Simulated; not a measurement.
**K3AlSe3: from a guess to a relaxed structure**

The task: take a trial cell of K3AlSe3 to zero force and stress.

Method: DFT PBE, scalar-relativistic, plane waves, PAW.

2 further runs of the same task are left out: 1 that didn't finish, 1 set aside as unsound or not needed.

## 1. The structure to begin with

Symmetry: Pm-3m, No. 221, cubic system. The conventional cell has a = 6.334 Å, b = 6.334 Å, c = 6.334 Å, α = 90.00°, β = 90.00°, γ = 90.00°. K (site symmetry 4/mmm) is surrounded by 2 Al at 3.17 Å and 4 Se at 3.17 Å. Al (site symmetry m-3m) has 6 K at 3.17 Å as nearest neighbours. Around Se (site symmetry 4/mmm) lie 4 K at 3.17 Å.

As a file:

```
K Al Se
1.0
     6.33388    0.00000    0.00000
     0.00000    6.33388    0.00000
     0.00000    0.00000    6.33388
K Al Se
3 1 3
Direct
  0.50000 0.00000 0.00000
  0.00000 0.50000 0.00000
  0.00000 0.00000 0.50000
  0.00000 0.00000 0.00000
  0.00000 0.50000 0.50000
  0.50000 0.00000 0.50000
  0.50000 0.50000 0.00000
```

The cell is invented: random cell by space group and Wyckoff sites (Pm-3m, No. 221). Its size is a rough estimate.

## 2. A first look at the guess

File input.yaml:

```yaml
crystal:
  lattice:
    - [6.33388493, 0.0, 0.0]
    - [0.0, 6.33388493, 0.0]
    - [0.0, 0.0, 6.33388493]
  atoms:
    - { symbol: K, position: [0.5, 0.0, 0.0] }
    - { symbol: K, position: [0.0, 0.5, 0.0] }
    - { symbol: K, position: [0.0, 0.0, 0.5] }
    - { symbol: Al, position: [0.0, 0.0, 0.0] }
    - { symbol: Se, position: [0.0, 0.5, 0.5] }
    - { symbol: Se, position: [0.5, 0.0, 0.5] }
    - { symbol: Se, position: [0.5, 0.5, 0.0] }
basis:
  ecutwfc: 420
kpoints:
  mp_grid: { grid: [4, 4, 4] }
hamiltonian:
  xc: pbe
scf:
  occupations: { method: gaussian, width: 0.1 }
  lower_state_search: "off"
output:
  forces: true
  stress: true
  eigenvalues: true
```

Launch:

```sh
> dft run input.yaml --threads 1 --pin off --max-ram 2048MiB --backend cpu --events-out ev --progress --plain --runs-dir out
```

The program printed, cut to the lines that bear on the results:

```text
Warning: RAYON_NUM_THREADS=1 ignored (pool sized by the plan → 1); use --threads N
[...]
Pseudopotentials: kind: paw
Pseudopotential: K, paw, valence charge 9, recommended cutoff 420 eV (normal), K.paw
Pseudopotential: Al, paw, valence charge 3, recommended cutoff 420 eV (normal), Al.paw
Pseudopotential: Se, paw, valence charge 16, recommended cutoff 420 eV (normal), Se.paw
Functional definition: PBE
[...]
Crystal: 7 atoms, lattice volume = 254.103 Å³
Basis set: ecut = 420 eV, 4945 PW (Γ), exchange–correlation on 90×90×90 points (8 copies of the dense FFT grid, shifted against one another)
Bands: 47, of which v1, the nominal top of the filled ones, is band 39 counted from 1 (38 counted from 0)
Symmetry: 48 space group operations
[...]
Free energy (F): -21556.386281 eV
[...]
E sigma→0 (E₀):  -21556.353359 eV
Entropy (-TS):   -0.065844 eV (-9.406 meV/atom)
Fermi energy:    2.958517 eV
[...]
--- Forces (eV/Å), atoms counted from 1 ---
  atom   1  K      0.00000000    -0.00000000     0.00000000
  atom   2  K      0.00000000    -0.00000000    -0.00000000
  atom   3  K      0.00000000     0.00000000     0.00000000
  atom   4  Al    -0.00000000    -0.00000000    -0.00000000
  atom   5  Se     0.00000000     0.00000000    -0.00000000
  atom   6  Se     0.00000000    -0.00000000    -0.00000000
  atom   7  Se     0.00000000     0.00000000     0.00000000
[...]
--- Stress (GPa, compression-positive) ---
        1.772418      -0.000000       0.000000
       -0.000000       1.772418       0.000000
        0.000000      -0.000000       1.772418
  P = ⅓ Tr σ = 1.7724 GPa (17.724 kbar)
--- Band table (eV; the first three rows and the last of 10) ---
[...]
```

Wall time 9.1 s (1 thread of Arm Neoverse V1, shared host); peak memory 0.48 GiB.

The probe gives pressure 1.8 GPa, largest force 0.00 eV/Å, gap on this mesh none (metal). A guess like this is first relaxed loosely on the coarse mesh.

## 3. A loose first relaxation

Changes to input.yaml since step 2:

```diff
@@ -26 +26,6 @@
   eigenvalues: true
+relax:
+  adjacent_minimum: "off"
+  f_tol: 0.04
+  max_steps: 70
+  cell: { stress_tol: 0.4 }
```

Launch:

```sh
> dft run input.yaml --threads 1 --pin off --max-ram 2048MiB --backend cpu --events-out ev --progress --plain --runs-dir out
```

The program printed:

```text
Warning: RAYON_NUM_THREADS=1 ignored (pool sized by the plan → 1); use --threads N
Engine: dft, aarch64-unknown-linux-gnu
Pseudopotentials: kind: paw
Pseudopotential: K, paw, valence charge 9, recommended cutoff 420 eV (normal), K.paw
Pseudopotential: Al, paw, valence charge 3, recommended cutoff 420 eV (normal), Al.paw
Pseudopotential: Se, paw, valence charge 16, recommended cutoff 420 eV (normal), Se.paw
Functional definition: PBE
  parameter kappa = 0.804
  parameter beta = 0.06672455060314922
  exchange = pbe_x(kappa = kappa, mu = beta*pi^2/3)
  correlation = pbe_c(beta = beta)
Crystal: 7 atoms, lattice volume = 254.103 Å³
Basis set: ecut = 420 eV, 4945 PW (Γ), exchange–correlation on 90×90×90 points (8 copies of the dense FFT grid, shifted against one another)
Bands: 47, of which v1, the nominal top of the filled ones, is band 39 counted from 1 (38 counted from 0)
Symmetry: 48 space group operations
Space group: Pm-3m (ITA 221), of the structure as read, at distance tolerance 6.3e-5 Å
k-points: 10 of 64
Non-local potential: K, projectors of the file, l = 0: 3, l = 1: 2, l = 2: 2
Non-local potential: Al, projectors of the file, l = 0: 2, l = 1: 2, l = 2: 1
Non-local potential: Se, projectors of the file, l = 0: 2, l = 1: 2, l = 2: 3, l = 3: 1
PAW form: soft (Blöchl's): semilocal exchange-correlation on the pseudo side does not see the compensation charge
PAW one-centre angular grid: K, 110 points (default); XC on 64 Gauss nodes
PAW one-centre angular grid: Al, 110 points (default); XC on 64 Gauss nodes
PAW one-centre angular grid: Se, 590 points (default); XC on 64 Gauss nodes
Initial density: superposition of atomic densities (neutral atoms: chi_scale 0, normalization atom), corrected by the library's trained network
Initial wavefunctions: pseudopotential atomic-orbital guess
Functional: x = pbe(κ = 0.804, μ = 0.2195149727645171), c = pbe(β = 0.06672455060314922)
SCF iter   1: F=—  HF=-21556.508043 eV  |F-HF|=—  |Δ(HF+E_count)|=         —  Δρ=7.70e-3  dr2=5.54e-1  ethr=1.77e-3  ⟨swp⟩=10.0  Hψ=2057  notcnv=0
preconditioner: auto → LDOS  [metal: Δε(μ)=0.042 eV  Ē_g=10.596 eV  σ=0.100 eV  W_gap=0.23  n_scr=56 (ndim 8)  ℏωp=15.1 eV  f_vac=0.061  D(μ)=12.19/eV (n_scr^D=92)  β→1.0]
SCF iter   2: F=—  HF=-21556.995520 eV  |F-HF|=—  |Δ(HF+E_count)|=   4.87e-1  Δρ=2.65e-2  dr2=9.95e0  ethr=7.10e-4  ⟨swp⟩=3.6  Hψ=778  notcnv=0  defer=13  recentre
SCF iter   3: F=—  HF=-21556.431616 eV  |F-HF|=—  |Δ(HF+E_count)|=   5.64e-1  Δρ=4.42e-3  dr2=2.30e-1  ethr=7.10e-4  ⟨swp⟩=3.2  Hψ=756  notcnv=0  defer=2
SCF iter   4: F=—  HF=-21556.388965 eV  |F-HF|=—  |Δ(HF+E_count)|=   4.27e-2  Δρ=1.30e-3  dr2=1.88e-2  ethr=2.95e-4  ⟨swp⟩=2.2  Hψ=652  notcnv=0  defer=8
SCF iter   5: F=—  HF=-21556.386793 eV  |F-HF|=—  |Δ(HF+E_count)|=   2.17e-3  Δρ=4.89e-4  dr2=2.82e-3  ethr=2.41e-5  ⟨swp⟩=1.4  Hψ=464  notcnv=0  defer=8
SCF iter   6: F=—  HF=-21556.386487 eV  |F-HF|=—  |Δ(HF+E_count)|=   3.06e-4  Δρ=2.08e-4  dr2=5.31e-4  ethr=3.62e-6  ⟨swp⟩=1.6  Hψ=466  notcnv=0  defer=8
SCF iter   7: F=—  HF=-21556.386425 eV  |F-HF|=—  |Δ(HF+E_count)|=   6.20e-5  Δρ=8.59e-5  dr2=8.71e-5  ethr=6.80e-7  ⟨swp⟩=1.0  Hψ=460  notcnv=0  defer=8
SCF iter   8: F=—  HF=-21556.386282 eV  |F-HF|=—  |Δ(HF+E_count)|=   1.43e-4  Δρ=2.49e-5  dr2=7.93e-6  ethr=1.12e-7  ⟨swp⟩=1.2  Hψ=463  notcnv=0  defer=8
SCF iter   9: F=—  HF=-21556.386281 eV  |F-HF|=—  |Δ(HF+E_count)|=   7.82e-7  Δρ=8.67e-6  dr2=9.72e-7  ethr=1.02e-8  ⟨swp⟩=1.2  Hψ=463  notcnv=0  defer=8
SCF iter  10: F=-21556.386281 eV  HF=-21556.386281 eV  |F-HF|=2.27e-9  |Δ(HF+E_count)|=   1.08e-7  Δρ=1.11e-6  dr2=8.45e-9  ethr=1.28e-10  ⟨swp⟩=10.3  Hψ=1932  notcnv=0
SCF 1 converged in 10 iterations: F = -21556.386281 eV  dr2 = 8.45e-9
relax step   1: F+E_penalty+E_count = -21556.38628102 eV  Δ(F+E_penalty+E_count) = +0.000e0 eV  max|allowed force component| = 1.693e-29 eV/Å  Δτ_max = 0.0000 Å  P = +1.772 GPa  Ω = 254.103 Å³  (10 SCF iters, dr2 threshold 1.00e-7 eV, accepted)
Crystal: 7 atoms, lattice volume = 269.924 Å³
Basis set: ecut = 420 eV, 5257 PW (Γ), exchange–correlation on 90×90×90 points (8 copies of the dense FFT grid, shifted against one another)
Initial density: handed on by an earlier stage of this run
Initial wavefunctions: those handed on with the density
iter 1 solved again at ethr=1.06e-4 eV; its pass at ethr=3.10e-3 eV (dr2=8.30e-2 eV) is discarded
SCF iter   1: F=—  HF=-21556.524665 eV  |F-HF|=—  |Δ(HF+E_count)|=         —  Δρ=2.85e-3  dr2=8.35e-2  ethr=1.06e-4  ⟨swp⟩=1.1  Hψ=2128  notcnv=0
preconditioner: auto → LDOS  [metal: Δε(μ)=0.032 eV  Ē_g=10.375 eV  σ=0.100 eV  W_gap=0.18  n_scr=56 (ndim 8)  ℏωp=14.6 eV  f_vac=0.079  D(μ)=14.17/eV (n_scr^D=146)  β→1.0]
SCF iter   2: F=—  HF=-21556.518186 eV  |F-HF|=—  |Δ(HF+E_count)|=   6.48e-3  Δρ=2.75e-3  dr2=8.73e-2  ethr=1.06e-4  ⟨swp⟩=2.1  Hψ=621  notcnv=0
SCF iter   3: F=—  HF=-21556.507577 eV  |F-HF|=—  |Δ(HF+E_count)|=   1.06e-2  Δρ=5.91e-4  dr2=1.78e-3  ethr=1.06e-4  ⟨swp⟩=1.0  Hψ=550  notcnv=0
SCF iter   4: F=—  HF=-21556.507365 eV  |F-HF|=—  |Δ(HF+E_count)|=   2.12e-4  Δρ=2.40e-4  dr2=3.36e-4  ethr=2.28e-6  ⟨swp⟩=2.1  Hψ=816  notcnv=0
SCF iter   5: F=—  HF=-21556.507230 eV  |F-HF|=—  |Δ(HF+E_count)|=   1.35e-4  Δρ=7.66e-5  dr2=4.46e-5  ethr=4.31e-7  ⟨swp⟩=2.0  Hψ=790  notcnv=0
SCF iter   6: F=—  HF=-21556.507235 eV  |F-HF|=—  |Δ(HF+E_count)|=   4.80e-6  Δρ=2.18e-5  dr2=1.15e-6  ethr=5.72e-8  ⟨swp⟩=2.1  Hψ=862  notcnv=0
SCF iter   7: F=—  HF=-21556.507235 eV  |F-HF|=—  |Δ(HF+E_count)|=   2.87e-9  Δρ=1.03e-5  dr2=7.40e-7  ethr=8.97e-10  ⟨swp⟩=8.8  Hψ=2099  notcnv=0
SCF iter   8: F=-21556.507235 eV  HF=-21556.507235 eV  |F-HF|=1.44e-8  |Δ(HF+E_count)|=   7.93e-8  Δρ=3.19e-6  dr2=5.32e-8  ethr=8.97e-10  ⟨swp⟩=4.0  Hψ=1387  notcnv=0
SCF 2 converged in 8 iterations: F = -21556.507235 eV  dr2 = 5.32e-8
relax step   2: F+E_penalty+E_count = -21556.50723488 eV  Δ(F+E_penalty+E_count) = -1.210e-1 eV  max|allowed force component| = 1.610e-29 eV/Å  Δτ_max = 0.0000 Å  P = +0.741 GPa  Ω = 269.924 Å³  energy of the carried Pulay correction = -4.728e-4 eV  (8 SCF iters, dr2 threshold 7.00e-7 eV, accepted)
Crystal: 7 atoms, lattice volume = 282.556 Å³
Basis set: ecut = 420 eV, 5497 PW (Γ), exchange–correlation on 90×90×90 points (8 copies of the dense FFT grid, shifted against one another)
iter 1 solved again at ethr=6.87e-5 eV; its pass at ethr=3.10e-3 eV (dr2=5.36e-2 eV) is discarded
SCF iter   1: F=—  HF=-21556.550593 eV  |F-HF|=—  |Δ(HF+E_count)|=         —  Δρ=2.21e-3  dr2=5.40e-2  ethr=6.87e-5  ⟨swp⟩=1.8  Hψ=2263  notcnv=0
preconditioner: auto → LDOS  [metal: Δε(μ)=0.036 eV  Ē_g=10.338 eV  σ=0.100 eV  W_gap=0.20  n_scr=56 (ndim 8)  ℏωp=14.3 eV  f_vac=0.087  D(μ)=14.70/eV (n_scr^D=146)  β→1.0]
SCF iter   2: F=—  HF=-21556.546580 eV  |F-HF|=—  |Δ(HF+E_count)|=   4.01e-3  Δρ=2.14e-3  dr2=5.27e-2  ethr=6.87e-5  ⟨swp⟩=2.9  Hψ=881  notcnv=0
SCF iter   3: F=—  HF=-21556.540100 eV  |F-HF|=—  |Δ(HF+E_count)|=   6.48e-3  Δρ=4.60e-4  dr2=1.08e-3  ethr=6.76e-5  ⟨swp⟩=1.0  Hψ=550  notcnv=0
SCF iter   4: F=—  HF=-21556.539932 eV  |F-HF|=—  |Δ(HF+E_count)|=   1.68e-4  Δρ=1.70e-4  dr2=1.65e-4  ethr=1.39e-6  ⟨swp⟩=2.5  Hψ=869  notcnv=0
SCF iter   5: F=—  HF=-21556.539833 eV  |F-HF|=—  |Δ(HF+E_count)|=   9.87e-5  Δρ=5.32e-5  dr2=1.81e-5  ethr=2.12e-7  ⟨swp⟩=2.0  Hψ=800  notcnv=0
SCF iter   6: F=-21556.539834 eV  HF=-21556.539834 eV  |F-HF|=4.54e-8  |Δ(HF+E_count)|=   7.95e-7  Δρ=1.47e-5  dr2=5.93e-7  ethr=8.97e-10  ⟨swp⟩=8.7  Hψ=2557  notcnv=0
SCF 3 converged in 6 iterations: F = -21556.539834 eV  dr2 = 5.93e-7
relax step   3: F+E_penalty+E_count = -21556.53983418 eV  Δ(F+E_penalty+E_count) = -3.260e-2 eV  max|allowed force component| = 9.588e-30 eV/Å  Δτ_max = 0.0000 Å  P = +0.121 GPa  Ω = 282.556 Å³  energy of the carried Pulay correction = -8.304e-4 eV  (6 SCF iters, dr2 threshold 7.00e-7 eV, accepted)
Initial wavefunctions: pseudopotential atomic-orbital guess (no wavefunctions were taken with the density)
iter 1 solved again at ethr=4.16e-7 eV; its pass at ethr=3.10e-3 eV (dr2=3.24e-4 eV) is discarded
SCF iter   1: F=—  HF=-21556.494198 eV  |F-HF|=—  |Δ(HF+E_count)|=         —  Δρ=6.81e-4  dr2=8.87e-5  ethr=4.16e-7  ⟨swp⟩=2.8  Hψ=3122  notcnv=0
preconditioner: auto → LDOS  [metal: Δε(μ)=0.040 eV  Ē_g=10.355 eV  σ=0.100 eV  W_gap=0.22  n_scr=56 (ndim 8)  ℏωp=14.3 eV  f_vac=0.086  D(μ)=14.56/eV (n_scr^D=146)  β→1.0]
SCF iter   2: F=—  HF=-21556.540775 eV  |F-HF|=—  |Δ(HF+E_count)|=   4.66e-2  Δρ=1.35e-4  dr2=1.41e-4  ethr=1.14e-7  ⟨swp⟩=3.0  Hψ=755  notcnv=0
SCF iter   3: F=—  HF=-21556.540793 eV  |F-HF|=—  |Δ(HF+E_count)|=   1.85e-5  Δρ=2.20e-5  dr2=2.94e-6  ethr=1.14e-7  ⟨swp⟩=2.0  Hψ=545  notcnv=0
SCF iter   4: F=—  HF=-21556.540745 eV  |F-HF|=—  |Δ(HF+E_count)|=   4.84e-5  Δρ=1.71e-5  dr2=2.65e-6  ethr=3.77e-9  ⟨swp⟩=2.7  Hψ=844  notcnv=0
SCF iter   5: F=—  HF=-21556.540748 eV  |F-HF|=—  |Δ(HF+E_count)|=   3.59e-6  Δρ=3.82e-6  dr2=6.99e-8  ethr=3.40e-9  ⟨swp⟩=2.0  Hψ=584  notcnv=0
SCF iter   6: F=—  HF=-21556.540748 eV  |F-HF|=—  |Δ(HF+E_count)|=   7.96e-8  Δρ=2.32e-6  dr2=3.94e-8  ethr=8.96e-11  ⟨swp⟩=2.0  Hψ=866  notcnv=0
SCF iter   7: F=-21556.540748 eV  HF=-21556.540748 eV  |F-HF|=6.69e-9  |Δ(HF+E_count)|=   8.29e-8  Δρ=5.35e-7  dr2=9.23e-10  ethr=5.74e-12  ⟨swp⟩=3.7  Hψ=1722  notcnv=0
SCF 4 converged in 7 iterations: F = -21556.540748 eV  dr2 = 9.23e-10
relax step   4: F+E_penalty+E_count = -21556.54074824 eV  Δ(F+E_penalty+E_count) = -9.141e-4 eV  max|allowed force component| = 9.448e-30 eV/Å  Δτ_max = 0.0000 Å  P = +0.122 GPa  Ω = 282.556 Å³  stress off target by 1.22e-1 GPa  SCF on the basis re-selected at this cell (its energy is not comparable with the rows above)  (7 SCF iters)
basis re-selected at this cell: Δ(F+E_penalty+E_count) = -9.141e-4 eV, ΔP = +0.001 GPa vs the last step (what re-selecting the basis moved, of the pressure what is left beyond the Pulay correction that the steps carried, after the strain that the cell walked since its last selection, with what the two solves' SCF thresholds leave and, on support functions, any second-order correction that the steps lacked; it is no measure of the basis error at this ecutwfc). This SCF's stress stands 1.22e-1 GPa from its target on what of the cell is left free (relax.cell.stress_tol is 4.00e-1 GPa) and its largest allowed force component is 9.45e-30 eV/Å (relax.f_tol is 4.00e-2 eV/Å): within both
SCF converged after 7 iterations
Free energy (F): -21556.540748 eV
Harris-Foulkes:  -21556.540748 eV  (|F-HF|=6.69e-9)
Internal energy: -21556.467962 eV  (E = F + TS)
E sigma→0 (E₀):  -21556.504355 eV
Entropy (-TS):   -0.072786 eV (-10.398 meV/atom)
Fermi energy:    2.197202 eV
--- Per-component energies (eV) ---
  E_band       = -1714.563084
  E_kinetic    = 1130.370615
  E_local      = -11218.525466  (includes V_loc(G=0)·N_el)
  E_nonlocal   = -1736.034658
  E_hartree    = 5175.917223
  E_xc         = -749.870109
  E_vxc        = -807.074023  (∫ρ·V_xc dr)
  E_paw        = -8547.391493  (= ΣΔE_a)
  E_vpaw       = 564.866552  (= ΣTr[D̂ρ^β])
  E_aug_tail   = -0.001781  (compensation charges beyond the density's cutoff)
  E_ewald      = -5610.932292
  E_smearing   = -0.072786  (= −TS)
  E_closure    = -0.000000  (closes the sum)
  Σ components = -21556.540748   (vs F -21556.540748, Δ=0.00e0)
--- Forces (eV/Å), atoms counted from 1 ---
  atom   1  K      0.00000000    -0.00000000    -0.00000000
  atom   2  K     -0.00000000     0.00000000    -0.00000000
  atom   3  K      0.00000000     0.00000000     0.00000000
  atom   4  Al     0.00000000     0.00000000     0.00000000
  atom   5  Se     0.00000000    -0.00000000    -0.00000000
  atom   6  Se     0.00000000     0.00000000    -0.00000000
  atom   7  Se     0.00000000    -0.00000000     0.00000000
  max |Σ_I F_I| component: 7.49e-30 eV/Å
--- Stress (GPa, compression-positive) ---
        0.121736      -0.000000       0.000000
       -0.000000       0.121736       0.000000
        0.000000       0.000000       0.121736
  P = ⅓ Tr σ = 0.1217 GPa (1.217 kbar)
--- Band table (eV; the first three rows and the last of 10) ---
  k-point 0: bands = ["-44.0358", "-44.0358", "-44.0358", "-43.9998", "-43.9998", "-43.9998", "-43.9998", "-43.9998", "-43.9998", "-43.8955", "-43.8955", "-43.8954", "-43.8930", "-43.8930", "-43.8930", "-27.4500", "-27.4438", "-27.4438", "-11.2109", "-11.2109", "-11.2109", "-10.8880", "-10.8880", "-10.8880", "-10.8814", "-10.8814", "-10.8814", "-8.7364", "-8.5806", "-8.5806", "-2.9556", "1.1307", "1.1307", "1.1307", "1.8648", "1.8648", "1.8648", "2.2280", "2.2280", "2.2280", "3.2763", "3.2763", "3.2763", "5.8678", "5.8678", "5.8678", "6.2988"]
  k-point 1: bands = ["-44.0358", "-44.0358", "-44.0358", "-43.9998", "-43.9998", "-43.9998", "-43.9998", "-43.9998", "-43.9998", "-43.8955", "-43.8955", "-43.8954", "-43.8930", "-43.8930", "-43.8930", "-27.4492", "-27.4445", "-27.4438", "-11.2129", "-11.2097", "-11.2097", "-10.9137", "-10.9029", "-10.8876", "-10.8876", "-10.8828", "-10.8828", "-8.6865", "-8.5823", "-8.5355", "-2.8943", "1.1638", "1.2212", "1.2212", "1.6601", "1.7730", "1.7730", "2.0598", "2.1746", "2.1746", "2.6750", "3.1216", "3.1216", "5.9537", "6.4711", "6.4711", "6.8405"]
  k-point 2: bands = ["-44.0358", "-44.0358", "-44.0358", "-43.9998", "-43.9998", "-43.9998", "-43.9998", "-43.9998", "-43.9998", "-43.8955", "-43.8954", "-43.8954", "-43.8930", "-43.8930", "-43.8930", "-27.4479", "-27.4458", "-27.4437", "-11.2146", "-11.2086", "-11.2086", "-10.9387", "-10.9237", "-10.8868", "-10.8868", "-10.8845", "-10.8845", "-8.6330", "-8.5881", "-8.4908", "-2.8313", "1.3144", "1.4152", "1.4152", "1.4733", "1.5501", "1.5501", "1.7473", "2.1538", "2.1538", "2.2383", "2.9943", "2.9943", "6.0565", "7.4270", "7.4270", "7.4707"]
  k-point 9: bands = ["-44.0358", "-44.0358", "-44.0358", "-43.9998", "-43.9998", "-43.9998", "-43.9998", "-43.9998", "-43.9998", "-43.8954", "-43.8954", "-43.8954", "-43.8930", "-43.8930", "-43.8930", "-27.4457", "-27.4457", "-27.4457", "-11.3008", "-11.1695", "-11.1695", "-11.0058", "-11.0058", "-11.0058", "-10.8498", "-10.8498", "-10.8498", "-8.4518", "-8.4518", "-8.4518", "-2.4879", "0.5931", "0.5931", "0.5931", "0.9681", "1.7655", "1.7655", "1.7655", "2.3521", "2.3521", "2.6729", "2.6729", "2.6729", "6.9684", "6.9684", "6.9684", "8.1023"]
--- Relaxed structure (3 steps of the walk, 3 accepted, 1 SCFs on fresh bases) ---
  F+E_penalty+E_count = -21556.54074824 eV   max|allowed force component| = 9.448e-30 eV/Å   (the final SCF, on the basis selected at the relaxed cell)
  cell:  # Å, volume = 282.5563 Å³
    - [6.561981589900207, -2.1185229388259594e-33, -2.0543252740130515e-33]
    - [-2.1185229388259594e-33, 6.561981589900207, 6.419766481290786e-35]
    - [-1.5407439555097885e-33, 6.419766481290786e-35, 6.561981589900207]
  atoms:
    - { symbol: K, position: [0.5, 4.343824560140223e-36, 9.162754931473277e-37] }
    - { symbol: K, position: [-5.260100053100265e-36, 0.5, 7.579068893934498e-37] }
    - { symbol: K, position: [-8.585840731802163e-36, -8.82339363709339e-37, 0.5] }
    - { symbol: Al, position: [2.9750673420817478e-36, 3.846094662477576e-37, -1.934359374422089e-36] }
    - { symbol: Se, position: [4.8754905871280156e-36, 0.5, 0.5] }
    - { symbol: Se, position: [0.5, -8.823393637830626e-37, 0.5] }
    - { symbol: Se, position: [0.5, 0.5, 2.8280107816876434e-37] }
```

It took 38 s on 1 thread of Arm Neoverse V1, shared host; peak memory 0.51 GiB.

Step by step:

```
step  E - E(step 1) (eV/cell)  largest force component (eV/Å)  pressure (GPa)  volume (Å³)
   1                   0.0000                          0.0000            1.77       254.10
   2                  -0.1210                          0.0000            0.74       269.92
   3                  -0.1536                          0.0000            0.12       282.56
   4                  -0.1545                          0.0000            0.12       282.56
```

Step 1 is the start. Step 4 repeats the geometry before it on a plane-wave basis chosen anew for that cell, so its energy need not be comparable with the rows above.

|  | before | after | change |
| --- | --- | --- | --- |
| a (Å) | 6.334 | 6.562 | +3.6 % |
| b (Å) | 6.334 | 6.562 | +3.6 % |
| c (Å) | 6.334 | 6.562 | +3.6 % |
| volume (Å³/atom) | 36.30 | 40.37 | +11.2 % |
| shortest distance (Å) | 3.167 | 3.281 | +3.6 % |
| space group (0.01 Å) | Pm-3m | Pm-3m | same |

Forces and stress were held to the start's 48 operations: a distortion of lower symmetry was not tested.

[end of part 1 of 2]
